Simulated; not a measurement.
# AlGa2Sb3: further runs on a relaxed guess, part 2 of 4

Aim: for this structure of AlGa2Sb3, see whether it has a gap, which orbitals make up the states near it and how charge is shared, tighten the relaxation, compute its phonons and see how the gap depends on the level of theory.

DFT PBE, scalar-relativistic, plane waves, PAW. The steps go on from the part before.

### Step 3. Relaxing to 0.001 eV/Å, on the response runs' mesh and smearing

Input file input.yaml:

```yaml
crystal:
  lattice:
    - [4.3828482603, -2.89e-08, 0.0]
    - [-2.1914241052, 3.7956579488, 0.0]
    - [0.0, 0.0, 21.6640987]
  atoms:
    - { symbol: Al, position: [0.0, 0.0, 0.166616] }
    - { symbol: Al, position: [0.0, 0.0, 0.833186] }
    - { symbol: Ga, position: [0.0, 0.0, 0.500194] }
    - { symbol: Ga, position: [0.6666666667, 0.3333333333, 0.000337] }
    - { symbol: Ga, position: [0.6666666667, 0.3333333333, 0.33378] }
    - { symbol: Ga, position: [0.6666666667, 0.3333333333, 0.66674] }
    - { symbol: Sb, position: [0.0, 0.0, 0.291651] }
    - { symbol: Sb, position: [0.0, 0.0, 0.624856] }
    - { symbol: Sb, position: [0.0, 0.0, 0.95821] }
    - { symbol: Sb, position: [0.6666666667, 0.3333333333, 0.124883] }
    - { symbol: Sb, position: [0.6666666667, 0.3333333333, 0.458347] }
    - { symbol: Sb, position: [0.6666666667, 0.3333333333, 0.7914] }
basis:
  ecutwfc: 420
kpoints:
  mp_grid: { grid: [12, 12, 2] }
hamiltonian:
  xc: pbe
scf:
  occupations: { method: fermi_dirac, width: 0.15 }
output:
  forces: true
  stress: true
  eigenvalues: true
relax:
  adjacent_minimum: "off"
  f_tol: 0.001
  max_steps: 60
  cell: { stress_tol: 0.01 }
```

Command:

```bash
dft run input.yaml --threads 4 --pin off --max-ram 8192MiB --backend cpu --events-out ev --progress --plain --runs-dir out
```

Standard output:

```text
Warning: RAYON_NUM_THREADS=4 ignored (pool sized by the plan → 4); use --threads N
band count auto-derived: 91 (N_el = 148.0; filled up to band 74; 89 by the electrons, moments and atoms)
Engine: dft, x86_64-unknown-linux-gnu
Pseudopotentials: kind: paw
Pseudopotential: Al, paw, valence charge 3, recommended cutoff 420 eV (normal), Al.paw
Pseudopotential: Ga, paw, valence charge 13, recommended cutoff 420 eV (normal), Ga.paw
Pseudopotential: Sb, paw, valence charge 15, recommended cutoff 420 eV (normal), Sb.paw
Functional definition: PBE
  parameter kappa = 0.804
  parameter beta = 0.06672455060314922
  exchange = pbe_x(kappa = kappa, mu = beta*pi^2/3)
  correlation = pbe_c(beta = beta)
Crystal: 12 atoms, lattice volume = 360.399 Å³
Basis set: ecut = 420 eV, 7099 PW (Γ), exchange–correlation on 60×60×300 points (8 copies of the dense FFT grid, shifted against one another)
Bands: 91, of which v1, the nominal top of the filled ones, is band 74 counted from 1 (73 counted from 0)
Symmetry: 6 space group operations
Space group: P3m1 (ITA 156), of the structure as read, at distance tolerance 7.1e-5 Å
k-points: 38 of 288 (time reversal used)
Non-local potential: Al, projectors of the file, l = 0: 2, l = 1: 2, l = 2: 1
Non-local potential: Ga, projectors of the file, l = 0: 2, l = 1: 2, l = 2: 3, l = 3: 1
Non-local potential: Sb, projectors of the file, l = 0: 2, l = 1: 2, l = 2: 2, l = 3: 2
PAW form: soft (Blöchl's): semilocal exchange-correlation on the pseudo side does not see the compensation charge
PAW one-centre angular grid: Al, 110 points (default); XC on 64 Gauss nodes
PAW one-centre angular grid: Ga, 590 points (default); XC on 64 Gauss nodes
PAW one-centre angular grid: Sb, 590 points (default); XC on 64 Gauss nodes
Initial density: superposition of atomic densities (neutral atoms: chi_scale 0, normalization atom), corrected by the library's trained network
Initial wavefunctions: pseudopotential atomic-orbital guess
Functional: x = pbe(κ = 0.804, μ = 0.2195149727645171), c = pbe(β = 0.06672455060314922)
SCF iter   1: F=—  HF=-55115.905602 eV  |F-HF|=—  |Δ(HF+E_count)|=         —  Δρ=1.30e-3  dr2=1.90e-2  ethr=1.77e-3  ⟨swp⟩=6.6  Hψ=13441  notcnv=0
preconditioner: auto → LDOS  [metal: Δε(μ)=0.261 eV  Ē_g=12.473 eV  σ=0.150 eV  W_gap=0.40  n_scr=82 (ndim 8)  ℏωp=18.3 eV  f_vac=0.068  D(μ)=0.36/eV (n_scr^D=2)  β→1.0]
SCF iter   2: F=—  HF=-55115.910743 eV  |F-HF|=—  |Δ(HF+E_count)|=   5.14e-3  Δρ=1.69e-3  dr2=7.75e-2  ethr=1.29e-5  ⟨swp⟩=2.4  Hψ=6607  notcnv=0
SCF iter   3: F=—  HF=-55115.898435 eV  |F-HF|=—  |Δ(HF+E_count)|=   1.23e-2  Δρ=5.96e-4  dr2=9.82e-3  ethr=1.29e-5  ⟨swp⟩=2.5  Hψ=6482  notcnv=0
SCF iter   4: F=—  HF=-55115.896778 eV  |F-HF|=—  |Δ(HF+E_count)|=   1.66e-3  Δρ=1.76e-4  dr2=8.08e-4  ethr=6.64e-6  ⟨swp⟩=2.0  Hψ=3927  notcnv=0
SCF iter   5: F=—  HF=-55115.896651 eV  |F-HF|=—  |Δ(HF+E_count)|=   1.27e-4  Δρ=6.71e-5  dr2=1.00e-4  ethr=5.46e-7  ⟨swp⟩=2.0  Hψ=5140  notcnv=0
SCF iter   6: F=—  HF=-55115.896647 eV  |F-HF|=—  |Δ(HF+E_count)|=   4.29e-6  Δρ=3.45e-5  dr2=6.63e-6  ethr=6.77e-8  ⟨swp⟩=2.2  Hψ=4333  notcnv=0
SCF iter   7: F=—  HF=-55115.896653 eV  |F-HF|=—  |Δ(HF+E_count)|=   5.86e-6  Δρ=9.13e-6  dr2=7.53e-7  ethr=4.48e-9  ⟨swp⟩=2.0  Hψ=5124  notcnv=0
SCF iter   8: F=—  HF=-55115.896653 eV  |F-HF|=—  |Δ(HF+E_count)|=   8.84e-8  Δρ=3.28e-6  dr2=1.59e-7  ethr=5.09e-10  ⟨swp⟩=2.1  Hψ=4503  notcnv=0
SCF iter   9: F=-55115.896653 eV  HF=-55115.896653 eV  |F-HF|=1.74e-8  |Δ(HF+E_count)|=   3.88e-8  Δρ=1.79e-6  dr2=3.17e-8  ethr=6.76e-11  ⟨swp⟩=7.8  Hψ=12952  notcnv=0
SCF 1 converged in 9 iterations: F = -55115.896653 eV  dr2 = 3.17e-8
relax step   1: F+E_penalty+E_count = -55115.89665289 eV  Δ(F+E_penalty+E_count) = +0.000e0 eV  max|allowed force component| = 8.403e-3 eV/Å  Δτ_max = 0.0000 Å  P = +0.015 GPa  Ω = 360.399 Å³  (9 SCF iters, dr2 threshold 1.00e-7 eV, accepted)
Crystal: 12 atoms, lattice volume = 360.597 Å³
Initial density: handed on by an earlier stage of this run
Initial wavefunctions: those handed on with the density
iter 1 solved again at ethr=1.92e-8 eV; its pass at ethr=3.10e-3 eV (dr2=2.84e-5 eV) is discarded
SCF iter   1: F=—  HF=-55115.896604 eV  |F-HF|=—  |Δ(HF+E_count)|=         —  Δρ=8.97e-5  dr2=2.86e-5  ethr=1.92e-8  ⟨swp⟩=3.0  Hψ=15381  notcnv=0
preconditioner: auto → LDOS  [metal: Δε(μ)=0.263 eV  Ē_g=12.466 eV  σ=0.150 eV  W_gap=0.40  n_scr=82 (ndim 8)  ℏωp=18.3 eV  f_vac=0.064  D(μ)=0.35/eV (n_scr^D=2)  β→1.0]
SCF iter   2: F=—  HF=-55115.896539 eV  |F-HF|=—  |Δ(HF+E_count)|=   6.49e-5  Δρ=5.47e-5  dr2=1.18e-4  ethr=1.92e-8  ⟨swp⟩=2.3  Hψ=6099  notcnv=0
SCF iter   3: F=—  HF=-55115.896524 eV  |F-HF|=—  |Δ(HF+E_count)|=   1.55e-5  Δρ=2.66e-5  dr2=3.09e-5  ethr=1.92e-8  ⟨swp⟩=2.3  Hψ=6076  notcnv=0
SCF iter   4: F=—  HF=-55115.896522 eV  |F-HF|=—  |Δ(HF+E_count)|=   1.35e-6  Δρ=7.95e-6  dr2=1.81e-6  ethr=1.92e-8  ⟨swp⟩=2.0  Hψ=3801  notcnv=0
SCF iter   5: F=—  HF=-55115.896608 eV  |F-HF|=—  |Δ(HF+E_count)|=   8.61e-5  Δρ=2.31e-6  dr2=1.64e-7  ethr=1.22e-9  ⟨swp⟩=2.0  Hψ=3961  notcnv=0
SCF iter   6: F=-55115.896608 eV  HF=-55115.896608 eV  |F-HF|=0.00e0  |Δ(HF+E_count)|=   2.70e-8  Δρ=7.01e-7  dr2=1.65e-9  ethr=2.98e-12  ⟨swp⟩=4.6  Hψ=14144  notcnv=0
SCF 2 converged in 6 iterations: F = -55115.896608 eV  dr2 = 1.65e-9
relax step   2: F+E_penalty+E_count = -55115.89660826 eV  Δ(F+E_penalty+E_count) = +4.463e-5 eV  max|allowed force component| = 1.103e-2 eV/Å  Δτ_max = 0.0027 Å  P = -0.010 GPa  Ω = 360.597 Å³  energy of the carried Pulay correction = -4.020e-5 eV  (6 SCF iters, dr2 threshold 4.41e-9 eV, rejected (line search))
Crystal: 12 atoms, lattice volume = 360.519 Å³
iter 1 solved again at ethr=6.72e-9 eV; its pass at ethr=3.10e-3 eV (dr2=9.94e-6 eV) is discarded
SCF iter   1: F=—  HF=-55115.896729 eV  |F-HF|=—  |Δ(HF+E_count)|=         —  Δρ=5.77e-5  dr2=1.03e-5  ethr=6.72e-9  ⟨swp⟩=3.0  Hψ=15333  notcnv=0
preconditioner: auto → LDOS  [metal: Δε(μ)=0.265 eV  Ē_g=12.467 eV  σ=0.150 eV  W_gap=0.40  n_scr=82 (ndim 8)  ℏωp=18.3 eV  f_vac=0.064  D(μ)=0.35/eV (n_scr^D=2)  β→1.0]
SCF iter   2: F=—  HF=-55115.896652 eV  |F-HF|=—  |Δ(HF+E_count)|=   7.74e-5  Δρ=3.06e-5  dr2=3.71e-5  ethr=6.72e-9  ⟨swp⟩=2.1  Hψ=6011  notcnv=0
SCF iter   3: F=—  HF=-55115.896648 eV  |F-HF|=—  |Δ(HF+E_count)|=   3.68e-6  Δρ=1.71e-5  dr2=1.43e-5  ethr=6.72e-9  ⟨swp⟩=2.3  Hψ=5986  notcnv=0
SCF iter   4: F=—  HF=-55115.896646 eV  |F-HF|=—  |Δ(HF+E_count)|=   1.78e-6  Δρ=6.18e-6  dr2=1.23e-6  ethr=6.72e-9  ⟨swp⟩=2.0  Hψ=3806  notcnv=0
SCF iter   5: F=—  HF=-55115.896646 eV  |F-HF|=—  |Δ(HF+E_count)|=   1.90e-7  Δρ=1.59e-6  dr2=9.71e-8  ethr=8.32e-10  ⟨swp⟩=2.0  Hψ=3928  notcnv=0
SCF iter   6: F=—  HF=-55115.896646 eV  |F-HF|=—  |Δ(HF+E_count)|=   1.40e-8  Δρ=4.43e-7  dr2=9.92e-10  ethr=6.56e-11  ⟨swp⟩=2.0  Hψ=3897  notcnv=0
SCF iter   7: F=—  HF=-55115.896646 eV  |F-HF|=—  |Δ(HF+E_count)|=  2.91e-10  Δρ=2.04e-7  dr2=7.19e-10  ethr=1.00e-12  ⟨swp⟩=2.2  Hψ=4594  notcnv=0
SCF iter   8: F=—  HF=-55115.896646 eV  |F-HF|=—  |Δ(HF+E_count)|=  4.37e-11  Δρ=8.75e-8  dr2=7.37e-11  ethr=1.00e-12  ⟨swp⟩=2.0  Hψ=3775  notcnv=0
SCF iter   9: F=-55115.896646 eV  HF=-55115.896646 eV  |F-HF|=2.18e-11  |Δ(HF+E_count)|=  7.28e-12  Δρ=2.93e-8  dr2=3.76e-12  ethr=1.00e-12  ⟨swp⟩=5.0  Hψ=14922  notcnv=0
SCF 3 converged in 9 iterations: F = -55115.896646 eV  dr2 = 3.76e-12
relax step   3: F+E_penalty+E_count = -55115.89664600 eV  Δ(F+E_penalty+E_count) = +6.895e-6 eV  max|allowed force component| = 4.325e-4 eV/Å  Δτ_max = 0.0010 Å  P = +0.000 GPa  Ω = 360.519 Å³  energy of the carried Pulay correction = -2.434e-5 eV  (9 SCF iters, accepted)
Initial wavefunctions: pseudopotential atomic-orbital guess (no wavefunctions were taken with the density)
iter 1 solved again at ethr=4.15e-7 eV; its pass at ethr=3.10e-3 eV (dr2=6.14e-4 eV) is discarded
SCF iter   1: F=—  HF=-55115.896448 eV  |F-HF|=—  |Δ(HF+E_count)|=         —  Δρ=4.20e-5  dr2=1.42e-7  ethr=4.15e-7  ⟨swp⟩=3.0  Hψ=22176  notcnv=0
eigensolver tolerance schedule: the retry pair's looser diagonalisation over-reported the residual by 4332.04 of it (diagonalisation noise at 1.38 of the residual, at the tolerance the schedule requests for it); recorded, not acted on — ethr = c·dr2/N_el stays at c = 1.0e-1
SCF iter   2: F=—  HF=-55115.896676 eV  |F-HF|=—  |Δ(HF+E_count)|=   2.28e-4  Δρ=2.19e-6  dr2=8.14e-8  ethr=9.58e-11  ⟨swp⟩=3.0  Hψ=6869  notcnv=0
SCF iter   3: F=—  HF=-55115.896676 eV  |F-HF|=—  |Δ(HF+E_count)|=   5.17e-8  Δρ=2.27e-6  dr2=2.00e-7  ethr=5.50e-11  ⟨swp⟩=2.3  Hψ=6033  notcnv=0  recentre
SCF iter   4: F=—  HF=-55115.896676 eV  |F-HF|=—  |Δ(HF+E_count)|=   1.61e-9  Δρ=6.80e-7  dr2=2.74e-9  ethr=5.50e-11  ⟨swp⟩=2.0  Hψ=5849  notcnv=0
SCF iter   5: F=—  HF=-55115.896676 eV  |F-HF|=—  |Δ(HF+E_count)|=   3.71e-8  Δρ=2.02e-7  dr2=7.91e-10  ethr=1.85e-12  ⟨swp⟩=2.0  Hψ=4542  notcnv=0
SCF iter   6: F=—  HF=-55115.896676 eV  |F-HF|=—  |Δ(HF+E_count)|=  6.18e-10  Δρ=8.09e-8  dr2=8.43e-11  ethr=1.00e-12  ⟨swp⟩=2.0  Hψ=3864  notcnv=0
SCF iter   7: F=-55115.896676 eV  HF=-55115.896676 eV  |F-HF|=7.28e-12  |Δ(HF+E_count)|=  5.82e-11  Δρ=3.12e-8  dr2=4.28e-12  ethr=1.00e-12  ⟨swp⟩=6.1  Hψ=15754  notcnv=0
SCF 4 converged in 7 iterations: F = -55115.896676 eV  dr2 = 4.28e-12
relax step   4: F+E_penalty+E_count = -55115.89667606 eV  Δ(F+E_penalty+E_count) = -3.007e-5 eV  max|allowed force component| = 4.327e-4 eV/Å  Δτ_max = 0.0000 Å  P = +0.000 GPa  Ω = 360.519 Å³  stress off target by 5.10e-4 GPa  SCF on the basis re-selected at this cell (its energy is not comparable with the rows above)  (7 SCF iters)
basis re-selected at this cell: Δ(F+E_penalty+E_count) = -3.007e-5 eV, ΔP = -0.000 GPa vs the last step (what re-selecting the basis moved, of the pressure what is left beyond the Pulay correction that the steps carried, after the strain that the cell walked since its last selection, with what the two solves' SCF thresholds leave and, on support functions, any second-order correction that the steps lacked; it is no measure of the basis error at this ecutwfc). This SCF's stress stands 5.10e-4 GPa from its target on what of the cell is left free (relax.cell.stress_tol is 1.00e-2 GPa) and its largest allowed force component is 4.33e-4 eV/Å (relax.f_tol is 1.00e-3 eV/Å): within both
SCF converged after 7 iterations
Free energy (F): -55115.896676 eV
Harris-Foulkes:  -55115.896676 eV  (|F-HF|=7.28e-12)
Internal energy: -55115.859764 eV  (E = F + TS)
E sigma→0 (E₀):  -55115.878220 eV
Entropy (-TS):   -0.036912 eV (-3.076 meV/atom)
Fermi energy:    6.969263 eV
--- Per-component energies (eV) ---
  E_band       = -1537.226762
  E_kinetic    = 1745.718369
  E_local      = -21852.362270  (includes V_loc(G=0)·N_el)
  E_nonlocal   = 3896.500109
  E_hartree    = 10082.389650
  E_xc         = -1181.386902
  E_vxc        = -860.701865  (∫ρ·V_xc dr)
  E_paw        = -36348.586793  (= ΣΔE_a)
  E_vpaw       = -4631.159918  (= ΣTr[D̂ρ^β])
  E_aug_tail   = -0.000499  (compensation charges beyond the density's cutoff)
  E_ewald      = -11458.131428
  E_smearing   = -0.036912  (= −TS)
  E_closure    = -0.000000  (closes the sum)
  Σ components = -55115.896676   (vs F -55115.896676, Δ=0.00e0)
--- Forces (eV/Å), atoms counted from 1 ---
  atom   1  Al     0.00000000    -0.00000000     0.00019266
  atom   2  Al    -0.00000000    -0.00000000    -0.00001215
  atom   3  Ga    -0.00000000    -0.00000000     0.00013758
  atom   4  Ga     0.00000000     0.00000000     0.00030517
  atom   5  Ga     0.00000000     0.00000000     0.00011523
  atom   6  Ga     0.00000000     0.00000000     0.00013636
  atom   7  Sb    -0.00000000    -0.00000000     0.00020953
  atom   8  Sb    -0.00000000    -0.00000000    -0.00022163
  atom   9  Sb    -0.00000000    -0.00000000    -0.00010718
  atom  10  Sb     0.00000000     0.00000000    -0.00043302
  atom  11  Sb     0.00000000     0.00000000    -0.00009532
  atom  12  Sb     0.00000000     0.00000000    -0.00023120
  max |Σ_I F_I| component: 3.98e-6 eV/Å
--- Stress (GPa, compression-positive) ---
       -0.000092       0.000000       0.000000
        0.000000      -0.000092       0.000000
        0.000000       0.000000       0.000510
  P = ⅓ Tr σ = 0.0001 GPa (0.001 kbar)
--- Band table (eV; the first three rows and the last of 38) ---
  k-point 0: bands = ["-21.9238", "-21.9224", "-21.9224", "-21.9178", "-21.9174", "-21.9174", "-21.9075", "-21.9075", "-21.9020", "-21.9020", "-21.8666", "-21.8666", "-21.8645", "-21.8645", "-21.8519", "-21.8496", "-21.8423", "-21.8423", "-21.8400", "-21.8400", "-21.7663", "-21.7569", "-21.7524", "-21.7524", "-21.7433", "-21.7433", "-21.7325", "-21.7325", "-21.7237", "-21.7237", "-8.1763", "-8.1697", "-8.1662", "-8.1573", "-8.1573", "-8.1560", "-8.1541", "-8.1541", "-8.1492", "-8.1492", "-8.1449", "-8.1449", "-8.1201", "-8.1201", "-8.1176", "-8.1176", "-8.1113", "-8.1113", "-8.1083", "-8.1083", "-4.3118", "-4.0595", "-4.0003", "-3.3907", "-3.2869", "-2.8381", "0.8036", "1.7897", "1.9482", "4.0380", "4.2624", "5.6247", "5.6247", "5.8159", "5.8159", "5.8819", "5.8819", "6.3768", "6.3768", "6.4322", "6.4322", "6.5378", "6.7741", "6.7758", "6.7758", "7.0990", "7.3853", "7.4720", "8.1326", "8.3564", "9.4121", "9.4121", "9.7572", "9.7607", "9.7607", "9.8259", "9.8259", "10.4516", "10.5612", "10.5612", "10.5773"]
  k-point 1: bands = ["-21.9238", "-21.9224", "-21.9224", "-21.9178", "-21.9174", "-21.9174", "-21.9075", "-21.9075", "-21.9020", "-21.9020", "-21.8666", "-21.8666", "-21.8645", "-21.8645", "-21.8519", "-21.8496", "-21.8423", "-21.8423", "-21.8400", "-21.8400", "-21.7663", "-21.7569", "-21.7524", "-21.7524", "-21.7433", "-21.7433", "-21.7325", "-21.7325", "-21.7237", "-21.7237", "-8.1763", "-8.1697", "-8.1662", "-8.1573", "-8.1573", "-8.1560", "-8.1541", "-8.1541", "-8.1492", "-8.1492", "-8.1448", "-8.1448", "-8.1201", "-8.1201", "-8.1176", "-8.1176", "-8.1113", "-8.1113", "-8.1083", "-8.1083", "-4.2878", "-4.1733", "-3.8150", "-3.6288", "-3.0230", "-2.9622", "1.0117", "1.1999", "2.7281", "3.1223", "5.3388", "5.5303", "5.6625", "5.6625", "5.7032", "5.7032", "6.0454", "6.0454", "6.1690", "6.1690", "6.6179", "6.6179", "6.7086", "6.7086", "7.0409", "7.1654", "7.5342", "7.5925", "8.1922", "8.2420", "9.5039", "9.5039", "9.5326", "9.5326", "9.7490", "9.8157", "10.1046", "10.1046", "10.2431", "10.2431", "10.9076"]
  k-point 2: bands = ["-21.9237", "-21.9224", "-21.9222", "-21.9178", "-21.9174", "-21.9172", "-21.9075", "-21.9074", "-21.9021", "-21.9020", "-21.8667", "-21.8664", "-21.8646", "-21.8643", "-21.8518", "-21.8495", "-21.8423", "-21.8422", "-21.8401", "-21.8400", "-21.7661", "-21.7568", "-21.7525", "-21.7523", "-21.7434", "-21.7432", "-21.7325", "-21.7323", "-21.7238", "-21.7235", "-8.1773", "-8.1700", "-8.1672", "-8.1587", "-8.1565", "-8.1551", "-8.1544", "-8.1534", "-8.1492", "-8.1485", "-8.1441", "-8.1440", "-8.1204", "-8.1200", "-8.1180", "-8.1176", "-8.1117", "-8.1113", "-8.1087", "-8.1083", "-4.2525", "-4.0017", "-3.9431", "-3.3362", "-3.2356", "-2.7891", "0.8201", "1.7792", "1.9405", "3.9069", "4.1390", "5.0004", "5.2568", "5.2978", "5.4993", "5.6982", "5.7337", "5.7574", "5.9659", "6.0119", "6.2699", "6.3230", "6.5146", "6.6794", "7.5273", "7.7320", "7.9100", "8.0105", "8.5352", "8.7523", "9.3767", "9.5643", "9.5956", "9.6525", "9.9310", "9.9478", "10.0174", "10.4461", "10.5027", "10.5928", "10.6670"]
  k-point 37: bands = ["-21.9221", "-21.9218", "-21.9211", "-21.9167", "-21.9160", "-21.9156", "-21.9070", "-21.9069", "-21.9017", "-21.9016", "-21.8654", "-21.8645", "-21.8633", "-21.8624", "-21.8496", "-21.8472", "-21.8427", "-21.8426", "-21.8405", "-21.8404", "-21.7637", "-21.7543", "-21.7533", "-21.7525", "-21.7441", "-21.7434", "-21.7309", "-21.7304", "-21.7222", "-21.7217", "-8.1910", "-8.1838", "-8.1800", "-8.1716", "-8.1545", "-8.1517", "-8.1479", "-8.1444", "-8.1397", "-8.1388", "-8.1345", "-8.1340", "-8.1215", "-8.1213", "-8.1202", "-8.1191", "-8.1133", "-8.1129", "-8.1115", "-8.1097", "-2.4024", "-2.3833", "-2.3478", "-2.3307", "-2.2793", "-2.2554", "0.3756", "0.5197", "0.6119", "0.6268", "1.3511", "1.5191", "2.9475", "2.9596", "3.4343", "3.4691", "4.1370", "4.1612", "4.3135", "4.3335", "4.3405", "4.3692", "5.2096", "5.2310", "8.1020", "8.4559", "8.8280", "8.9586", "9.7537", "9.8156", "9.9838", "10.2227", "10.5922", "10.9130", "11.7581", "11.7735", "11.8202", "11.8819", "12.0029", "12.0484", "12.3904"]
--- Relaxed structure (3 steps of the walk, 2 accepted, 1 SCFs on fresh bases) ---
  F+E_penalty+E_count = -55115.89667606 eV   max|allowed force component| = 4.327e-4 eV/Å   (the final SCF, on the basis selected at the relaxed cell)
  cell:  # Å, volume = 360.5190 Å³
    - [4.3836620527010535, -2.8860246971252348e-8, 6.326074197902316e-34]
    - [-2.1918310013568196, 3.7963627136750744, -1.9598659623092346e-33]
    - [3.126932190226457e-33, -9.380796570679371e-33, 21.663240651652355]
  atoms:
    - { symbol: Al, position: [-2.775557561562891e-17, -1.3305246509408301e-33, 0.1666602233219186] }
    - { symbol: Al, position: [-2.775557561562891e-17, -9.246019140473392e-34, 0.8331938984445796] }
    - { symbol: Ga, position: [-2.775557561562891e-17, -1.1952170626873582e-33, 0.5001822781160874] }
    - { symbol: Ga, position: [0.6666666666666666, 0.3333333333333333, 0.00031457067375221555] }
    - { symbol: Ga, position: [0.6666666666666666, 0.3333333333333333, 0.33378741470675277] }
    - { symbol: Ga, position: [0.6666666666666666, 0.3333333333333333, 0.6667172965645661] }
    - { symbol: Sb, position: [-2.775557561562891e-17, -1.7364474141899808e-33, 0.2916570542225176] }
    - { symbol: Sb, position: [-2.775557561562891e-17, -1.7364474231198237e-33, 0.6248511519883019] }
    - { symbol: Sb, position: [-2.775557561562891e-17, -1.330524694012109e-33, 0.9581820816300054] }
    - { symbol: Sb, position: [0.6666666666666666, 0.3333333333333333, 0.12490244299339595] }
    - { symbol: Sb, position: [0.6666666666666666, 0.3333333333333333, 0.4583612822463532] }
    - { symbol: Sb, position: [0.6666666666666666, 0.3333333333333333, 0.7913903050917681] }
```

It took 2.3 min on 4 threads of Intel Xeon Platinum 8259CL at 2.50GHz (Skylake/Cascade Lake), shared host; peak memory 1.5 GiB.

The steps of the relaxation:

| step | energy from step 1 (eV/cell) | largest force component (eV/Å) | pressure (GPa) | volume (Å³) |
| --- | --- | --- | --- | --- |
| 1 | 0.0000 | 0.0084 | 0.02 | 360.40 |
| 2 | 0.0000 | 0.0110 | -0.01 | 360.60 |
| 3 | 0.0000 | 0.0004 | 0.00 | 360.52 |
| 4 | 0.0000 | 0.0004 | 0.00 | 360.52 |

Step 1 is the start. Step 4 repeats the geometry before it on a plane-wave basis chosen anew for that cell, so its energy need not be comparable with the rows above. Step 2 was tried and not accepted.

|  | before | after | change |
| --- | --- | --- | --- |
| a (Å) | 4.383 | 4.384 | 0.0 % |
| b (Å) | 4.383 | 4.384 | 0.0 % |
| c (Å) | 21.664 | 21.663 | 0.0 % |
| volume (Å³/atom) | 30.03 | 30.04 | 0.0 % |
| shortest distance (Å) | 2.687 | 2.688 | 0.0 % |
| space group (0.01 Å) | P3m1 | P3m1 | same |

Forces and stress were held to the start's 6 operations: a distortion of lower symmetry was not tested.

(Part 2 of 4 ends here.)
